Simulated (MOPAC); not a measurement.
**GeSiH4Cl2O (SMILES Cl[SiH](Cl)[O][GeH3]) at AM1**

Aim: the adiabatic ionisation energy of GeSiH4Cl2O at AM1, from 2 runs. 

The results are computed with MOPAC 23.2.5.

2 further runs of the same task are left out: 2 set aside as unsound or not needed.

**1. The molecule**

GeSiH4Cl2O: 9 atoms, total charge 0, spin state singlet. SMILES: `Cl[SiH](Cl)[O][GeH3]`. All atoms were displaced at random from a relaxed shape. The run starts from this shape.

Bond lengths: Cl1–Si2 2.054 Å, Si2–Cl3 2.038 Å, Si2–O4 1.614 Å, O4–Ge5 1.806 Å, Si2–H6 1.465 Å, Ge5–H7 1.530 Å, Ge5–H8 1.510 Å, Ge5–H9 1.539 Å. Some angles: Cl1–Si2–Cl3 107.1°, Cl1–Si2–O4 110.8°, Cl3–Si2–O4 110.8°, Si2–O4–Ge5 134.1°, Cl1–Si2–H6 109.7°, Cl3–Si2–H6 108.9°, O4–Si2–H6 109.6°, O4–Ge5–H7 109.1°, O4–Ge5–H8 106.5°, O4–Ge5–H9 104.2°.

**2. A geometry optimisation at AM1**

Contents of run.mop:

```
cycles=300 gradients gnorm=0.05 bonds disp am1 aux(precision=9) threads=1
Cl2GeH4OSi optimise

Cl    -1.698427    -1.252784     1.528994
Si    -0.702610     0.522857     1.254031
Cl     0.906487     0.506082     2.504605
O     -0.233343     0.683774    -0.281431
Ge     0.675325    -0.366919    -1.435749
H     -1.575800     1.640501     1.619363
H      1.617449    -1.278242    -0.646866
H     -0.359417    -1.134221    -2.223926
H      1.473488     0.625394    -2.299481
```

Command:

```sh
mopac run.mop
```

run.out:

```text
MOPAC v23.2.5
AM1 CALCULATION RESULTS

 *  AM1        - The AM1 Hamiltonian to be used
 *  THREADS=1  - MULTI-THREADING NOT USED
 *  CYCLES=    - DO A MAXIMUM OF 300 STEPS
 *  GNORM      - EXIT WHEN GRADIENT NORM DROPS BELOW 0.050
 *  AUX        - OUTPUT AUXILIARY INFORMATION
 *  GRADIENTS  - ALL GRADIENTS TO BE PRINTED
 *  DISP       - PRINT DISPERSION AND HYDROGEN BOND ENERGIES
 *  BONDS      - FINAL BOND-ORDER MATRIX TO BE PRINTED
cycles=300 gradients gnorm=0.05 bonds disp am1 aux(precision=9) threads=1
 Cl2GeH4OSi optimise

   ATOM   CHEMICAL          X               Y               Z
  NUMBER   SYMBOL      (ANGSTROMS)     (ANGSTROMS)     (ANGSTROMS)

     1      Cl         -1.69842700  *  -1.25278400  *   1.52899400  *
     2      Si         -0.70261000  *   0.52285700  *   1.25403100  *
     3      Cl          0.90648700  *   0.50608200  *   2.50460500  *
     4       O         -0.23334300  *   0.68377400  *  -0.28143100  *
     5      Ge          0.67532500  *  -0.36691900  *  -1.43574900  *
     6       H         -1.57580000  *   1.64050100  *   1.61936300  *
     7       H          1.61744900  *  -1.27824200  *  -0.64686600  *
     8       H         -0.35941700  *  -1.13422100  *  -2.22392600  *
     9       H          1.47348800  *   0.62539400  *  -2.29948100  *

          CARTESIAN COORDINATES

    NO.       ATOM           X           Y           Z

     1        Cl         -1.6984     -1.2528      1.5290
     2        Si         -0.7026      0.5229      1.2540
     3        Cl          0.9065      0.5061      2.5046
     4         O         -0.2333      0.6838     -0.2814
     5        Ge          0.6753     -0.3669     -1.4357
     6         H         -1.5758      1.6405      1.6194
     7         H          1.6174     -1.2782     -0.6469
     8         H         -0.3594     -1.1342     -2.2239
     9         H          1.4735      0.6254     -2.2995

           Empirical Formula: H4 O Cl2 Si Ge  =     9 atoms

      MOLECULAR POINT GROUP   :   C1

      RHF CALCULATION, NO. OF DOUBLY OCCUPIED LEVELS = 16

          Geometry optimization using EF

          DIAGONAL MATRIX USED AS START HESSIAN

 CYCLE:     1 TIME:   0.004 TIME LEFT:  2.00D  GRAD.:   116.588 HEAT: -139.3295
 CYCLE:     2 TIME:   0.000 TIME LEFT:  2.00D  GRAD.:    66.949 HEAT: -142.8375
 CYCLE:     3 TIME:   0.004 TIME LEFT:  2.00D  GRAD.:    26.917 HEAT: -144.0787
 CYCLE:     4 TIME:   0.000 TIME LEFT:  2.00D  GRAD.:    18.243 HEAT: -144.5145
 CYCLE:     5 TIME:   0.000 TIME LEFT:  2.00D  GRAD.:     4.617 HEAT: -144.6927
 CYCLE:     6 TIME:   0.000 TIME LEFT:  2.00D  GRAD.:     3.426 HEAT: -144.7294
 CYCLE:     7 TIME:   0.000 TIME LEFT:  2.00D  GRAD.:     2.453 HEAT: -144.7532
 CYCLE:     8 TIME:   0.004 TIME LEFT:  2.00D  GRAD.:     1.376 HEAT: -144.7586
 CYCLE:     9 TIME:   0.000 TIME LEFT:  2.00D  GRAD.:     1.357 HEAT: -144.7625
 CYCLE:    10 TIME:   0.000 TIME LEFT:  2.00D  GRAD.:     1.891 HEAT: -144.7677
 CYCLE:    11 TIME:   0.000 TIME LEFT:  2.00D  GRAD.:     2.347 HEAT: -144.7773
 CYCLE:    12 TIME:   0.004 TIME LEFT:  2.00D  GRAD.:     1.627 HEAT: -144.7851
 CYCLE:    13 TIME:   0.000 TIME LEFT:  2.00D  GRAD.:     1.007 HEAT: -144.7877
 CYCLE:    14 TIME:   0.000 TIME LEFT:  2.00D  GRAD.:     1.243 HEAT: -144.7898
 CYCLE:    15 TIME:   0.000 TIME LEFT:  2.00D  GRAD.:     0.956 HEAT: -144.7911
 CYCLE:    16 TIME:   0.004 TIME LEFT:  2.00D  GRAD.:     0.836 HEAT: -144.7938
 CYCLE:    17 TIME:   0.000 TIME LEFT:  2.00D  GRAD.:     0.567 HEAT: -144.7954
 CYCLE:    18 TIME:   0.000 TIME LEFT:  2.00D  GRAD.:     0.414 HEAT: -144.7967
 CYCLE:    19 TIME:   0.000 TIME LEFT:  2.00D  GRAD.:     0.375 HEAT: -144.7970
 CYCLE:    20 TIME:   0.004 TIME LEFT:  2.00D  GRAD.:     0.321 HEAT: -144.7976
 CYCLE:    21 TIME:   0.000 TIME LEFT:  2.00D  GRAD.:     0.242 HEAT: -144.7980
 CYCLE:    22 TIME:   0.000 TIME LEFT:  2.00D  GRAD.:     0.178 HEAT: -144.7979
 CYCLE:    23 TIME:   0.000 TIME LEFT:  2.00D  GRAD.:     0.165 HEAT: -144.7983
 CYCLE:    24 TIME:   0.000 TIME LEFT:  2.00D  GRAD.:     0.173 HEAT: -144.7983
 CYCLE:    25 TIME:   0.004 TIME LEFT:  2.00D  GRAD.:     0.150 HEAT: -144.7984
 CYCLE:    26 TIME:   0.000 TIME LEFT:  2.00D  GRAD.:     0.164 HEAT: -144.7985
 CYCLE:    27 TIME:   0.000 TIME LEFT:  2.00D  GRAD.:     0.102 HEAT: -144.7985
 CYCLE:    28 TIME:   0.000 TIME LEFT:  2.00D  GRAD.:     0.088 HEAT: -144.7985
 CYCLE:    29 TIME:   0.000 TIME LEFT:  2.00D  GRAD.:     0.076 HEAT: -144.7986
 CYCLE:    30 TIME:   0.004 TIME LEFT:  2.00D  GRAD.:     0.069 HEAT: -144.7986
 CYCLE:    31 TIME:   0.000 TIME LEFT:  2.00D  GRAD.:     0.100 HEAT: -144.7987
 CYCLE:    32 TIME:   0.000 TIME LEFT:  2.00D  GRAD.:     0.113 HEAT: -144.7987
 CYCLE:    33 TIME:   0.000 TIME LEFT:  2.00D  GRAD.:     0.129 HEAT: -144.7988
 CYCLE:    34 TIME:   0.004 TIME LEFT:  2.00D  GRAD.:     0.163 HEAT: -144.7989
 CYCLE:    35 TIME:   0.000 TIME LEFT:  2.00D  GRAD.:     0.305 HEAT: -144.7991
 CYCLE:    36 TIME:   0.000 TIME LEFT:  2.00D  GRAD.:     0.255 HEAT: -144.7992
 CYCLE:    37 TIME:   0.000 TIME LEFT:  2.00D  GRAD.:     0.718 HEAT: -144.7970
 CYCLE:    38 TIME:   0.004 TIME LEFT:  2.00D  GRAD.:     0.122 HEAT: -144.7994
 CYCLE:    39 TIME:   0.000 TIME LEFT:  2.00D  GRAD.:     0.108 HEAT: -144.7995
 CYCLE:    40 TIME:   0.000 TIME LEFT:  2.00D  GRAD.:     0.322 HEAT: -144.7994
 CYCLE:    41 TIME:   0.000 TIME LEFT:  2.00D  GRAD.:     0.103 HEAT: -144.7996
 CYCLE:    42 TIME:   0.004 TIME LEFT:  2.00D  GRAD.:     0.080 HEAT: -144.7996
 CYCLE:    43 TIME:   0.000 TIME LEFT:  2.00D  GRAD.:     0.128 HEAT: -144.7997
 CYCLE:    44 TIME:   0.000 TIME LEFT:  2.00D  GRAD.:     0.089 HEAT: -144.7998
 CYCLE:    45 TIME:   0.000 TIME LEFT:  2.00D  GRAD.:     0.053 HEAT: -144.8000
 CYCLE:    46 TIME:   0.000 TIME LEFT:  2.00D  GRAD.:     0.051 HEAT: -144.8000
 CYCLE:    47 TIME:   0.004 TIME LEFT:  2.00D  GRAD.:     0.043 HEAT: -144.8000

     GRADIENT =  0.04321 IS LESS THAN CUTOFF =  0.05000

 -------------------------------------------------------------------------------
 cycles=300 gradients gnorm=0.05 bonds disp am1 aux(precision=9) threads=1
 Cl2GeH4OSi optimise

     GEOMETRY OPTIMISED USING EIGENVECTOR FOLLOWING (EF).
     SCF FIELD WAS ACHIEVED

                              AM1 CALCULATION

          FINAL HEAT OF FORMATION =       -144.79999 KCAL/MOL =    -605.84315 KJ/MOL

          TOTAL ENERGY            =     -29812.38007 KCAL/MOL = ELECTRONIC ENERGY + CORE-CORE REPULSION
          ENERGY OF ATOMS         =      29667.58008 KCAL/MOL
                              SUM =       -144.79999 KCAL/MOL
          DISPERSION ENERGY       =          0.00000 KCAL/MOL
                              SUM =       -144.79999 KCAL/MOL = FINAL HEAT OF FORMATION

          TOTAL ENERGY            =      -1292.78716 EV
          ELECTRONIC ENERGY       =      -3316.58517 EV
          CORE-CORE REPULSION     =       2023.79802 EV
          COSMO AREA              =        161.56 SQUARE ANGSTROMS
          COSMO VOLUME            =        163.74 CUBIC ANGSTROMS

          GRADIENT NORM           =          0.04321          =       0.01440 PER ATOM
          IONIZATION POTENTIAL    =         11.398148 EV
          HOMO LUMO ENERGIES (EV) =        -11.398 -0.609
          NO. OF FILLED LEVELS    =         16
          MOLECULAR WEIGHT        =        191.6125         POINT GROUP:  C1

          MOLECULAR DIMENSIONS (Angstroms)

            Atom       Atom       Distance
            H     9   Cl     1     5.42841
            H     8   Cl     3     4.82601
            H     7    H     6     4.03486

          SCF CALCULATIONS        =         50

          WALL-CLOCK TIME         =      0.047 SECONDS
          COMPUTATION TIME        =      0.043 SECONDS

       FINAL  POINT  AND  DERIVATIVES

   PARAMETER     ATOM    TYPE            VALUE        GRADIENT
      1          1 Cl    CARTESIAN X    -1.743164     -0.015388  KCAL/ANGSTROM
      2          1 Cl    CARTESIAN Y    -1.253517      0.007962  KCAL/ANGSTROM
      3          1 Cl    CARTESIAN Z     1.585184     -0.007991  KCAL/ANGSTROM
      4          2 Si    CARTESIAN X    -0.738834      0.013289  KCAL/ANGSTROM
      5          2 Si    CARTESIAN Y     0.532626     -0.001429  KCAL/ANGSTROM
      6          2 Si    CARTESIAN Z     1.317921     -0.002601  KCAL/ANGSTROM
      7          3 Cl    CARTESIAN X     0.918685     -0.003512  KCAL/ANGSTROM
      8          3 Cl    CARTESIAN Y     0.517893      0.003568  KCAL/ANGSTROM
      9          3 Cl    CARTESIAN Z     2.547890      0.003694  KCAL/ANGSTROM
     10          4  O    CARTESIAN X    -0.237421     -0.011699  KCAL/ANGSTROM
     11          4  O    CARTESIAN Y     0.651770     -0.007167  KCAL/ANGSTROM
     12          4  O    CARTESIAN Z    -0.305781     -0.007681  KCAL/ANGSTROM
     13          5 Ge    CARTESIAN X     0.721758      0.020682  KCAL/ANGSTROM
     14          5 Ge    CARTESIAN Y    -0.373919     -0.009161  KCAL/ANGSTROM
     15          5 Ge    CARTESIAN Z    -1.516142      0.004527  KCAL/ANGSTROM
     16          6  H    CARTESIAN X    -1.597229      0.005353  KCAL/ANGSTROM
     17          6  H    CARTESIAN Y     1.659221     -0.009975  KCAL/ANGSTROM
     18          6  H    CARTESIAN Z     1.631659      0.001779  KCAL/ANGSTROM
     19          7  H    CARTESIAN X     1.633507      0.003419  KCAL/ANGSTROM
     20          7  H    CARTESIAN Y    -1.295507      0.011161  KCAL/ANGSTROM
     21          7  H    CARTESIAN Z    -0.690880      0.006704  KCAL/ANGSTROM
     22          8  H    CARTESIAN X    -0.355392     -0.004729  KCAL/ANGSTROM
     23          8  H    CARTESIAN Y    -1.126856     -0.003264  KCAL/ANGSTROM
     24          8  H    CARTESIAN Z    -2.312255     -0.003009  KCAL/ANGSTROM
     25          9  H    CARTESIAN X     1.481235     -0.007416  KCAL/ANGSTROM
     26          9  H    CARTESIAN Y     0.686222      0.008305  KCAL/ANGSTROM
     27          9  H    CARTESIAN Z    -2.327393      0.004578  KCAL/ANGSTROM

   ATOM   CHEMICAL          X               Y               Z
  NUMBER   SYMBOL      (ANGSTROMS)     (ANGSTROMS)     (ANGSTROMS)

     1      Cl         -1.74316374  *  -1.25351708  *   1.58518419  *
     2      Si         -0.73883386  *   0.53262563  *   1.31792078  *
     3      Cl          0.91868467  *   0.51789328  *   2.54789038  *
     4       O         -0.23742123  *   0.65176991  *  -0.30578129  *
     5      Ge          0.72175753  *  -0.37391898  *  -1.51614231  *
     6       H         -1.59722931  *   1.65922067  *   1.63165907  *
     7       H          1.63350701  *  -1.29550702  *  -0.69087962  *
     8       H         -0.35539226  *  -1.12685616  *  -2.31225482  *
     9       H          1.48123455  *   0.68622171  *  -2.32739318  *

                             CARTESIAN COORDINATES

   1   Cl       -1.743163744    -1.253517083     1.585184189
   2   Si       -0.738833865     0.532625635     1.317920775
   3   Cl        0.918684670     0.517893275     2.547890378
   4    O       -0.237421232     0.651769915    -0.305781294
   5   Ge        0.721757527    -0.373918982    -1.516142310
   6    H       -1.597229306     1.659220669     1.631659069
   7    H        1.633507008    -1.295507017    -0.690879618
   8    H       -0.355392264    -1.126856163    -2.312254816
   9    H        1.481234546     0.686221713    -2.327393182

           Empirical Formula: H4 O Cl2 Si Ge  =     9 atoms

      MOLECULAR POINT GROUP   :   C1

                  EIGENVALUES
 -36.89389 -36.77709 -35.00741 -18.07866 -16.64858 -15.61685 -15.39092 -15.19451
 -13.18200 -13.10948 -12.55736 -12.48401 -12.21844 -11.73540 -11.45641 -11.39815
  -0.60852  -0.36461  -0.12425   0.52841   0.75281   1.11302   1.51281   2.57805

              NET ATOMIC CHARGES AND DIPOLE CONTRIBUTIONS

  ATOM NO.   TYPE          CHARGE      No. of ELECS.   s-Pop       p-Pop
    1         Cl          -0.368079        7.3681     1.98032     5.38776
    2         Si           1.280119        2.7199     0.81048     1.90940
    3         Cl          -0.363896        7.3639     1.98023     5.38367
    4          O          -0.812635        6.8126     1.85600     4.95663
    5         Ge           0.937706        3.0623     0.90583     2.15647
    6          H          -0.210499        1.2105     1.21050
    7          H          -0.156599        1.1566     1.15660
    8          H          -0.155686        1.1557     1.15569
    9          H          -0.150432        1.1504     1.15043
 DIPOLE           X         Y         Z       TOTAL
 POINT-CHG.     0.692     0.001    -2.507     2.601
 HYBRID        -0.135     0.160     0.197     0.287
 SUM            0.558     0.162    -2.310     2.382

          ATOMIC ORBITAL ELECTRON POPULATIONS

     Atom    s        px        py        pz
    1 Cl   1.98032   1.84812   1.59461   1.94503
    2 Si   0.81048   0.66271   0.69148   0.55522
    3 Cl   1.98023   1.63623   1.95950   1.78793
    4  O   1.85600   1.76416   1.74412   1.44835
    5 Ge   0.90583   0.73506   0.72682   0.69458
    6  H   1.21050
    7  H   1.15660
    8  H   1.15569
    9  H   1.15043

          BONDING CONTRIBUTION OF EACH M.O.

  0.1329  0.1272  0.6177  1.6623  1.6358  1.2322  1.4712  1.5401  0.7952  1.0043
  0.5663  0.0966  0.2475  1.0361  1.2755  1.3519 -1.7669 -1.8049 -1.6544 -1.8961
 -1.9280 -1.9737 -2.0620 -1.7070

            (VALENCIES)   BOND ORDERS

     1 Cl     (0.962)     2 Si 0.839     4  O 0.055     3 Cl 0.044     6  H 0.016

     2 Si     (3.529)     4  O 0.911     6  H 0.899     3 Cl 0.844     1 Cl 0.839     5 Ge 0.029

     3 Cl     (0.967)     2 Si 0.844     4  O 0.055     1 Cl 0.044     6  H 0.016

     4  O     (1.784)     2 Si 0.911     5 Ge 0.731     1 Cl 0.055     3 Cl 0.055

     5 Ge     (3.667)     7  H 0.962     9  H 0.958     8  H 0.958     4  O 0.731     2 Si 0.029     6  H 0.018

     6  H     (0.956)     2 Si 0.899     5 Ge 0.018     3 Cl 0.016     1 Cl 0.016

     7  H     (0.975)     5 Ge 0.962

     8  H     (0.976)     5 Ge 0.958

     9  H     (0.977)     5 Ge 0.958

 *                    *
 * JOB ENDED NORMALLY *
 *                    *

 TOTAL JOB TIME:             0.05 SECONDS

 == MOPAC DONE ==
```

It took 0.08 s on 1 thread of Intel Xeon 6975P-C (Granite Rapids), shared host.

Step by step:

```csv
step,energy from the first frame kept (eV),largest force (eV/Å)
0,0.0000,3.8256
2,-0.2059,0.6061
4,-0.2326,0.1162
6,-0.2352,0.0589
8,-0.2356,0.0302
10,-0.2362,0.0608
12,-0.2367,0.0214
14,-0.2368,0.0239
16,-0.2370,0.0143
18,-0.2371,0.0077
20,-0.2371,0.0066
22,-0.2371,0.0037
24,-0.2372,0.0041
26,-0.2372,0.0026
28,-0.2372,0.0025
30,-0.2372,0.0021
32,-0.2372,0.0032
34,-0.2372,0.0067
36,-0.2371,0.0203
38,-0.2372,0.0022
40,-0.2372,0.0022
42,-0.2372,0.0029
44,-0.2372,0.0011
46,-0.2372,0.0010
```

After the run. Bond lengths: Cl1–Si2 2.066 Å, Si2–Cl3 2.064 Å, Si2–O4 1.704 Å, O4–Ge5 1.854 Å, Si2–H6 1.451 Å, Ge5–H7 1.537 Å, Ge5–H8 1.537 Å, Ge5–H9 1.536 Å. Some angles: Cl1–Si2–Cl3 107.9°, Cl1–Si2–O4 109.1°, Cl3–Si2–O4 109.4°, Si2–O4–Ge5 137.4°, Cl1–Si2–H6 110.8°, Cl3–Si2–H6 110.6°, O4–Si2–H6 109.0°, O4–Ge5–H7 106.7°, O4–Ge5–H8 104.3°, O4–Ge5–H9 102.6°.

(Continued in part 2 of 2.)
